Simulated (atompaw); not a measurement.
# A PAW (atompaw) potential for Cd, from input to tests

Task: generate the file, and judge it by its logarithmic derivatives, its ghosts and its cutoff.

Method: atompaw 4.2.0.5, PBE, scalar-relativistic.

### 1 The atom and the settings

The settings as typed:

```json
{
  "element": "cadmium (Cd, Z = 48)",
  "type": "PAW",
  "frozen core": "[Ar] 3d10",
  "valence charge": "20",
  "reference configuration": "4s2 4p6 4d10 5s1.75 5p0.25",
  "partial waves": "4s (bound); 5s (bound); 4p (bound); 5p (bound); 4d (bound); 4d channel at -0.35 Ry",
  "local potential": "bessel scheme, radius 1.55 bohr",
  "core correction": "smooth core density matched at 1.25 bohr",
  "augmentation charge": "besselshape compensation charge, radius 1.30 bohr; PAW radius 1.70 bohr; waves and projectors: bloechl"
}
```

An earlier all-electron run gives the scale for the radii.

All-electron outer shells of the reference configuration (PBE, scalar-relativistic, ld1.x):

```csv
shell,level (eV),outermost node (bohr),outermost maximum (bohr)
3p,-601.80,0.14,0.32
3d,-394.17,–,0.27
4s,-106.46,0.43,0.79
4p,-67.51,0.43,0.84
4d,-12.26,0.42,0.98
5s,-6.02,1.06,2.32
5p,-1.45,1.20,3.29
```

### 2 Generating the potential

Cd.input

```
Cd 48
GGA-PBE scalarrelativistic loggrid 1500 logderivrange -10 5 376
5 5 4 0 0 0
5 0 1.75
5 1 0.25
0 0 0
c
c
c
v
v
c
c
v
v
c
v
2
1.70 1.30 1.55 1.25
n
n
y
-0.35
n
bloechl besselshape
bessel
PWSCFOUT
UPFDX 0.0125d0 UPFXMIN -7.d0 UPFZMESH 48.d0
END
```

Launch:

```console
$ atompaw < Cd.input > Cd.log
```

What the program wrote to the file Cd (summary file):

```text
 Completed calculations for Cd (AE)

 Exchange-correlation type: GGA, Perdew-Burke-Ernzerhof

 Radial integration grid is logarithmic 
 r0 =   1.8068677E-04 h =   8.6729650E-03   n =      1500 rmax =   8.0000000E+01

 Scalar relativistic calculation

 AEatom converged in  30 iterations
   nz     =  48.00
   delta  =       6.146403949341E-17

 All Electron Orbital energies:         
  n  l      occupancy      energy
  1  0      2.0000000E+00 -1.9496478E+03
  2  0      2.0000000E+00 -2.8947993E+02
  3  0      2.0000000E+00 -5.3984623E+01
  4  0      2.0000000E+00 -7.8244817E+00
  5  0      1.7500000E+00 -4.4212702E-01
  2  1      6.0000000E+00 -2.5974639E+02
  3  1      6.0000000E+00 -4.4231406E+01
  4  1      6.0000000E+00 -4.9618226E+00
  5  1      2.5000000E-01 -1.0637162E-01
  3  2      1.0000000E+01 -2.8970558E+01
  4  2      1.0000000E+01 -9.0117347E-01

 Total energy
   Total                    :   -11189.22468230569757

 ---
 Completed calculations for Cd (SC)

 Exchange-correlation type: GGA, Perdew-Burke-Ernzerhof

 Radial integration grid is logarithmic 
 r0 =   1.8068677E-04 h =   8.6729650E-03   n =      1500 rmax =   8.0000000E+01

 Scalar relativistic calculation

 SCatom converged in   1 iterations
   nz     =  48.00
   delta  =       3.081392826401E-18

 Valence Electron Orbital energies:         
  n  l      occupancy      energy
   4  0      2.0000000E+00 -7.8244817E+00
   5  0      1.7500000E+00 -4.4212702E-01
   4  1      6.0000000E+00 -4.9618226E+00
   5  1      2.5000000E-01 -1.0637162E-01
   4  2      1.0000000E+01 -9.0117348E-01

 Total energy
   Total                    :   -11189.22468230764207
   Valence                  :     -606.02046925675143

 PAW parameters: 
       lmax =            2
         rc =    1.7008467651334100     
        irc =         1056
   rc_shape =    1.2998274692055432     
    rc_vloc =    1.5595338299158963     
    rc_core =    1.2555010962076922     
   Vloc: truncated form - Vps(r)=A.sin(qr)/r for r<rc
   Projector type: Bloechl + Gram-Schmidt ortho.
   Bessel compensation charge shape zeroed at   1.2998E+00

 Number of basis functions     6
 No.   n  nodes  l      Energy         Cp coeff         Occ
  1    4    3    0   -0.7824482E+01  0.8110204E+01  0.2000000E+01
  2    5    4    0   -0.4421270E+00  0.1973602E+01  0.1750000E+01
  3    4    2    1   -0.4961823E+01  0.1390572E+02  0.6000000E+01
  4    5    3    1   -0.1063716E+00  0.1221799E+02  0.2500000E+00
  5    4    1    2   -0.9011735E+00  0.1771688E+02  0.1000000E+02
  6  999    2    2   -0.3500000E+00  0.6323914E+02  0.0000000E+00

 Eigenvalues of overlap operator (in the basis of projectors):
    1        8.60198180E-03
    2        2.90025085E-01
    3        9.38517806E-01
    4        1.90189113E+00
    5        3.39726344E+00
    6        1.80654489E+01

 Orbital leakage outside PAW augmentation regions
   orb  is_core?  %out_of_sphere
   1 0    T          -0.00
   2 0    T          -0.00
   3 0    T           0.00
   4 0    F           1.31
   5 0    F          89.26
   2 1    T           0.00
   3 1    T           0.00
   4 1    F           3.35
   5 1    F          97.44
   3 2    T           0.00
   4 2    F          19.79

 Summary of PAW energies
   Total valence energy     :   -606.02050810753849
   Smooth energy            :    331.98680025761126
   One center               :   -938.00730836514981
   Smooth kinetic           :    113.52637849975565
   Vloc energy              :    127.51318338004195
   Smooth exch-corr         :    -32.00264470907344
   One-center xc            :   -276.55515371358678
```

Wall time 2.5 s (1 thread, shared host).

All-electron and pseudo partial waves u(r) = r·R(r), from the program's wave files:

```tsv
r (bohr)	4s AE	4s PS
0.065	0.3592	0.2692
0.131	0.2156	0.5321
0.196	-0.4066	0.7713
0.262	-0.6941	0.9860
0.327	-0.5715	1.1633
0.392	-0.2176	1.3028
0.458	0.2092	1.4040
0.523	0.5923	1.4642
0.588	0.8911	1.4877
0.654	1.0967	1.4776
0.719	1.2097	1.4393
0.785	1.2499	1.3769
0.850	1.2338	1.2980
0.915	1.1794	1.2070
0.981	1.0991	1.1072
1.046	1.0065	1.0057
1.112	0.9069	0.9031
1.177	0.8091	0.8051
1.242	0.7153	0.7122
1.308	0.6262	0.6243
1.373	0.5459	0.5449
1.438	0.4735	0.4730
1.504	0.4079	0.4078
1.569	0.3509	0.3508
1.635	0.3002	0.3002
1.700	0.2567	0.2567
```

### 3 Scattering by logarithmic derivatives

Taken from the files of the generation run. The phase is arctan(r·u′/u) with u = r·R, unwrapped, with energies in Ry. A pole is an energy at which the radial function vanishes at the test radius. The pseudo phase is shifted by a multiple of π to meet the all-electron one at the reference energy. Levels narrower than the energy grid can be missing from the poles. The last column is the largest difference on the grid between −1 and +1 Ry.

| channel | radius (bohr) | reference (Ry) | poles AE | poles PS | window around the reference with phases within 0.05 rad (Ry) | largest difference near zero (rad) |
| --- | --- | --- | --- | --- | --- | --- |
| s | 1.70 | -0.44 | -7.49 | -7.49 | the whole range | 0.001 |
| p | 1.70 | -0.11 | -4.38 | -4.38 | the whole range | 0.000 |
| d | 1.70 | -0.90 | 0.51 | 0.51, 3.39 | below 2.4 | 0.001 |

Phases (rad) along the scan:

```tsv
E (Ry)	d AE	d PS	p AE	p PS
-10.00	1.379	1.376	1.351	1.351
-9.52	1.373	1.371	1.341	1.341
-9.04	1.367	1.365	1.330	1.330
-8.56	1.361	1.358	1.316	1.316
-8.08	1.354	1.351	1.298	1.298
-7.60	1.345	1.343	1.274	1.275
-7.12	1.337	1.334	1.240	1.240
-6.64	1.326	1.323	1.184	1.184
-6.16	1.314	1.312	1.069	1.069
-5.68	1.300	1.297	0.693	0.693
-5.20	1.283	1.280	-0.856	-0.856
-4.72	1.262	1.260	-1.451	-1.451
-4.24	1.235	1.233	-1.601	-1.601
-3.76	1.200	1.197	-1.672	-1.672
-3.28	1.149	1.146	-1.717	-1.717
-2.80	1.069	1.067	-1.751	-1.751
-2.32	0.926	0.924	-1.780	-1.780
-1.84	0.607	0.606	-1.808	-1.808
-1.36	-0.188	-0.188	-1.836	-1.836
-0.88	-1.006	-1.006	-1.867	-1.867
-0.40	-1.340	-1.340	-1.901	-1.901
0.08	-1.491	-1.492	-1.942	-1.942
0.56	-1.579	-1.579	-1.992	-1.992
1.04	-1.638	-1.640	-2.055	-2.055
1.52	-1.685	-1.691	-2.140	-2.140
2.00	-1.725	-1.743	-2.259	-2.259
2.48	-1.763	-1.823	-2.432	-2.432
2.96	-1.802	-2.383	-2.691	-2.691
3.44	-1.843	-4.740	-3.055	-3.055
3.92	-1.891	-4.853	-3.467	-3.467
4.40	-1.950	-4.904	-3.813	-3.813
4.88	-2.026	-4.944	-4.054	-4.053
```

### 4 Plane-wave convergence, by spherical Bessel functions

A separate test, outside the generator: the pseudo-atom's Hamiltonian at the reference potential is diagonalised in spherical Bessel functions j_l(qr) that vanish at 20 bohr, with q² up to the cutoff.

All-electron valence levels (Ry): 4s -7.8245, 5s -0.4421, 4p -4.9618, 5p -0.1064, 4d -0.9012. The lowest levels of each channel (Ry) by cutoff; the last column sums, over occupied levels, occupation times the distance from the level at 400 Ry. A positive value at high cutoff is not a bound level.

```tsv
cutoff (Ry)	s #1	s #2	p #1	p #2	d #1	f #1	Σ f·Δε (mRy)
8	-6.4089	-0.3174	-2.8143	-0.0398	0.0234	0.0972	25196.9
12	-7.1719	-0.3885	-3.7522	-0.0594	-0.2190	0.0972	15490.3
21	-7.7192	-0.4373	-4.6188	-0.0869	-0.7208	0.0972	4086.2
30	-7.8045	-0.4418	-4.8769	-0.1004	-0.8562	0.0972	1001.1
45	-7.8236	-0.4421	-4.9544	-0.1058	-0.8984	0.0972	74.0
55	-7.8244	-0.4421	-4.9600	-0.1062	-0.9008	0.0972	15.2
60	-7.8244	-0.4421	-4.9610	-0.1063	-0.9010	0.0972	7.2
80	-7.8245	-0.4421	-4.9618	-0.1064	-0.9012	0.0972	0.4
100	-7.8245	-0.4421	-4.9618	-0.1064	-0.9012	0.0972	0.0
400	-7.8245	-0.4421	-4.9618	-0.1064	-0.9012	0.0972	0.0
```

The sum stays within 10 mRy from 60 Ry and within 1 mRy from 80 Ry. The sum leaves out empty levels, which can need more. Ghost test: no level below the all-electron spectrum of its channel (s, p, d, f tested).

### 5 Results

| quantity | value |
| --- | --- |
| cutoffs for 10 and 1 mRy, occupied levels | 60 Ry and 80 Ry |
| bound ghosts | none found |
| largest phase difference near zero energy, channels read | 0.001 rad |
| lowest eigenvalue of the overlap (Bessel basis) | 0.004 (d) |
| share of valence orbitals outside the PAW sphere | 4s 1 %, 5s 89 %, 4p 3 %, 5p 97 %, 4d 20 % |
| UPF file | written |

**Reading.** The overlap operator is nearly singular (0.004). The potential is of middling hardness: the looser tolerance needs 60 Ry. The Bessel-basis test finds no level below the valence levels. Near zero energy the phases of the channels with partial waves agree within 0.001 rad. All of this concerns the isolated atom, not yet a solid.
